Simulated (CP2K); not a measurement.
**A workflow on CH2BClOS (SMILES OB(Cl)C=S)**

We compute a structure relaxation (PM3), then the harmonic vibrations of CH2BClOS. 

The calculation is run with CP2K 2026.2.

4 further runs of the same task are left out: 4 set aside as unsound or not needed.

### Step 1. The system as given

CH2BClOS: 7 atoms, total charge 0, spin state singlet. As SMILES, `OB(Cl)C=S`. Geometry: relaxed at GFN2-xTB. This is one conformer, not always the lowest. The run starts from this shape.

Bond lengths: O1–B2 1.331 Å, B2–Cl3 1.721 Å, B2–C4 1.578 Å, C4–S5 1.628 Å, O1–H6 0.963 Å, C4–H7 1.087 Å. Angles: O1–B2–Cl3 118.6°, O1–B2–C4 121.8°, Cl3–B2–C4 119.6°, B2–C4–S5 121.2°, B2–O1–H6 116.1°, B2–C4–H7 121.3°, S5–C4–H7 117.4°.

### Step 2. A geometry optimisation at PM3 (run 1)

File mol.inp:

```
&GLOBAL
    PROJECT_NAME mol
    RUN_TYPE GEO_OPT
    PRINT_LEVEL LOW
&END

&FORCE_EVAL
    METHOD Quickstep
    &DFT
        CHARGE 0
        MULTIPLICITY 1
        # Quickstep
        &QS
            METHOD PM3
            EPS_DEFAULT 1.0E-10
            &SE
                &COULOMB
                    CUTOFF [angstrom] 50
                    RC_RANGE [angstrom] 0
                &END
                &EXCHANGE
                    CUTOFF [angstrom] 50
                    RC_RANGE [angstrom] 0
                &END
            &END
        &END
        &POISSON
            PERIODIC NONE
            POISSON_SOLVER ANALYTIC
        &END
        &SCF
            SCF_GUESS ATOMIC
            EPS_SCF 1.0E-07
            MAX_SCF 150
            ADDED_MOS 8
            &DIAGONALIZATION
                ALGORITHM STANDARD
            &END
            &MIXING
                METHOD DIRECT_P_MIXING
                ALPHA 0.4
            &END
        &END
        # extra output
        &PRINT
            &MOMENTS
                PERIODIC F
                REFERENCE COM
                MAX_MOMENT 1
            &END
            &MULLIKEN OFF
            &END
            &HIRSHFELD OFF
            &END
        &END
    &END
    # atoms, cell and kinds
    &SUBSYS
        # vacuum box
        &CELL
            ABC [angstrom] 13.1 16 15.5
            PERIODIC NONE
        &END
        &COORD
            O     -0.227750     0.002900     1.556010
            B      0.112720    -0.556180     0.397580
            Cl     0.630760    -2.197810     0.396370
            C      0.061160     0.245110    -0.960430
            S     -0.398730     1.806360    -1.002440
            H     -0.503480     0.924490     1.517120
            H      0.325320    -0.224870    -1.904210
        &END
        &TOPOLOGY
            &CENTER_COORDINATES
            &END
        &END
    &END
&END

&MOTION
    &GEO_OPT
        OPTIMIZER BFGS
        MAX_ITER 100
        MAX_FORCE 1.0E-04
        RMS_FORCE 6.7E-05
    &END
    &PRINT
        &TRAJECTORY
            &EACH
                GEO_OPT 1
            &END
        &END
        &FORCES ON
            &EACH
                GEO_OPT 1
            &END
        &END
        &RESTART OFF
        &END
        &RESTART_HISTORY OFF
        &END
    &END
&END
```

The run is started by

```console
$ OMP_NUM_THREADS=1 cp2k.psmp -i mol.inp > mol.out 2>&1
```

The program printed:

```text
CP2K| version string:                                       CP2K version 2026.2
[...]
 GLOBAL| Method name                                                        CP2K
[...]
 GLOBAL| Run type                                                        GEO_OPT
[...]
                             - Atoms:                                          7
[...]
                             - Spherical basis functions:                     22
[...]
 Number of electrons:                                                         28
[...]
     1 P_Mix/Diag. 0.40E+00    0.0     0.73932647       -31.8132382254 -3.18E+01
[...]
  *** SCF run converged in    27 steps ***
[...]
 ENERGY| Total FORCE_EVAL ( QS ) energy [hartree]            -36.952522380692201
[...]
 OPT| Step number                                                              0
[...]
 OPT| Total energy [hartree]                                      -36.9525223807
[...]
 OPT| Step number                                                              9
[...]
 OPT| Total energy [hartree]                                      -36.9604168026
[...]
 OPT| Step number                                                             10
[...]
 OPT| Total energy [hartree]                                      -36.9604170287
[...]
 ***                    GEOMETRY OPTIMIZATION COMPLETED                      ***
[...]
     3 DIIS/Diag.  0.11E-07    0.0     0.00000009       -36.9604170287 -7.11E-15
  *** SCF run converged in     3 steps ***
  Core-core repulsion energy [eV]:                           1711.53468679153571
  Core Hamiltonian energy [eV]:                             -1570.24708032208082
  Two-electron integral energy [eV]:                        -2294.06340347174682
  Electronic energy [eV]:                                   -2717.27878205795423
  Total energy [eV]:                                        -1005.74409526641841
  Atomic reference energy [eV]:                              1002.01022248096740
  Heat of formation [kcal/mol]:                               -86.10515878921525
[...]
 SE_DIPOLE| Moment [Debye]          0.31379338      -1.02232371       0.19456833
 SE_DIPOLE| Derivative [a.u.]       0.00000000       0.00000000       0.00000000
 ENERGY| Total FORCE_EVAL ( QS ) energy [hartree]            -36.960417028702309
[...]
```

It took 0.54 s on 1 thread of Arm Neoverse V1, shared host.

Steps, from the record of the run:

| step | energy from the first frame kept (eV) | largest force (eV/Å) |
| --- | --- | --- |
| 1 | 0.0000 | 1.8650 |
| 2 | -0.0642 | 0.6390 |
| 3 | -0.0796 | 0.1911 |
| 4 | -0.0823 | 0.1347 |
| 5 | -0.0840 | 0.0966 |
| 6 | -0.0847 | 0.0510 |
| 7 | -0.0850 | 0.0298 |
| 8 | -0.0850 | 0.0256 |
| 9 | -0.0851 | 0.0122 |
| 10 | -0.0851 | 0.0057 |
| 11 | -0.0851 | 0.0057 |

After the run. Bond lengths: O1–B2 1.341 Å, B2–Cl3 1.687 Å, B2–C4 1.583 Å, C4–S5 1.539 Å, O1–H6 0.952 Å, C4–H7 1.099 Å. Angles: O1–B2–Cl3 118.0°, O1–B2–C4 123.7°, Cl3–B2–C4 118.3°, B2–C4–S5 125.4°, B2–O1–H6 108.9°, B2–C4–H7 109.0°, S5–C4–H7 125.5°.

### Step 3. Vibrational wavenumbers at PM3 (run 2)

File run.inp:

```
&GLOBAL
  PROJECT run
  RUN_TYPE VIBRATIONAL_ANALYSIS
  PRINT_LEVEL LOW
&END GLOBAL

&FORCE_EVAL
  METHOD QS
  &DFT
    &QS
      METHOD PM3
      EPS_DEFAULT 1.0E-10
      &SE
        &COULOMB
          CUTOFF [angstrom] 50
          RC_RANGE [angstrom] 0
        &END COULOMB
        &EXCHANGE
          CUTOFF [angstrom] 50
          RC_RANGE [angstrom] 0
        &END EXCHANGE
      &END SE
    &END QS
    &POISSON
      PERIODIC NONE
      POISSON_SOLVER ANALYTIC
    &END POISSON
    # SCF settings
    &SCF
      SCF_GUESS ATOMIC
      EPS_SCF 1.0E-08
      MAX_SCF 150
      ADDED_MOS 8
      &DIAGONALIZATION
        ALGORITHM STANDARD
      &END DIAGONALIZATION
      &MIXING
        METHOD DIRECT_P_MIXING
        ALPHA 0.4
      &END MIXING
    &END SCF
    &PRINT
      &MOMENTS
        PERIODIC F
        REFERENCE COM
        MAX_MOMENT 1
      &END MOMENTS
      &MULLIKEN OFF
      &END MULLIKEN
      &HIRSHFELD OFF
      &END HIRSHFELD
    &END PRINT
  &END DFT
  # atoms, cell and kinds
  &SUBSYS
    &CELL
      ABC 13.1 15.9 15.4
      PERIODIC NONE
    &END CELL
    &COORD
      O      6.263725     8.167314     9.520532
      B      6.591226     7.675429     8.316850
      Cl     7.105361     6.070598     8.229512
      C      6.522274     8.515240     6.976405
      S      6.098493     9.990497     6.868458
      H      5.997114     9.076167     9.420915
      H      6.826329     7.874838     6.136005
    &END COORD
    &TOPOLOGY
      &CENTER_COORDINATES
      &END CENTER_COORDINATES
    &END TOPOLOGY
  &END SUBSYS
&END FORCE_EVAL

&VIBRATIONAL_ANALYSIS
  DX 0.01
  INTENSITIES T
  NPROC_REP 1
  # extra output
  &PRINT
    &PROGRAM_RUN_INFO ON
    &END PROGRAM_RUN_INFO
  &END PRINT
&END VIBRATIONAL_ANALYSIS
```

The run is started by

```console
$ OMP_NUM_THREADS=1 cp2k.psmp -i run.inp -o run.out
```

The program printed:

```text
CP2K| version string:                                       CP2K version 2026.2
[...]
 GLOBAL| Method name                                                        CP2K
[...]
 GLOBAL| Run type                                           VIBRATIONAL_ANALYSIS
[...]
                             - Atoms:                                          7
[...]
                             - Spherical basis functions:                     22
[...]
  Dipole moment [Debye]
    X=    0.00113577 Y=   -0.00646131 Z=   -0.00433428     Total=     0.00786286
 VIB|
[...]
 VIB|Frequency (cm^-1)  2.5106854304E+01    1.8222685111E+02    2.5128414883E+02
 VIB|IR int (KM/Mole)   9.3651937692E+00    1.0645775327E+01    4.1301348512E-01
[...]
 VIB|Frequency (cm^-1)  1.0466813608E+03    1.1313997965E+03    1.2848373518E+03
 VIB|IR int (KM/Mole)   1.3498265160E+01    4.4739576961E+01    1.1393807732E+02
[...]
 VIB|Frequency (cm^-1)  1.3774551569E+03    3.0138531906E+03    3.8385209193E+03
 VIB|IR int (KM/Mole)   2.1900852508E+02    1.7791363864E+01    5.2412483863E+01
[...]
```

Run time: 2.7 s. Hardware: 1 thread of Arm Neoverse V1, shared host.

### Step 4. What came out

```
                               quantity           value
    run 1, PM3: total energy at the end    -36.96042 Eh
              run 1, PM3: dipole moment          1.09 D
          run 1, PM3: heat of formation  -86.1 kcal/mol
 run 2, PM3: lowest harmonic wavenumber         25 cm⁻¹
run 2, PM3: highest harmonic wavenumber       3839 cm⁻¹
          run 2, PM3: zero-point energy     95.4 kJ/mol
```

What this shows: The optimisation (run 1, PM3) took 10 steps. All 15 modes (run 2, PM3) are real, though the softest (25 cm⁻¹) is within numerical noise.
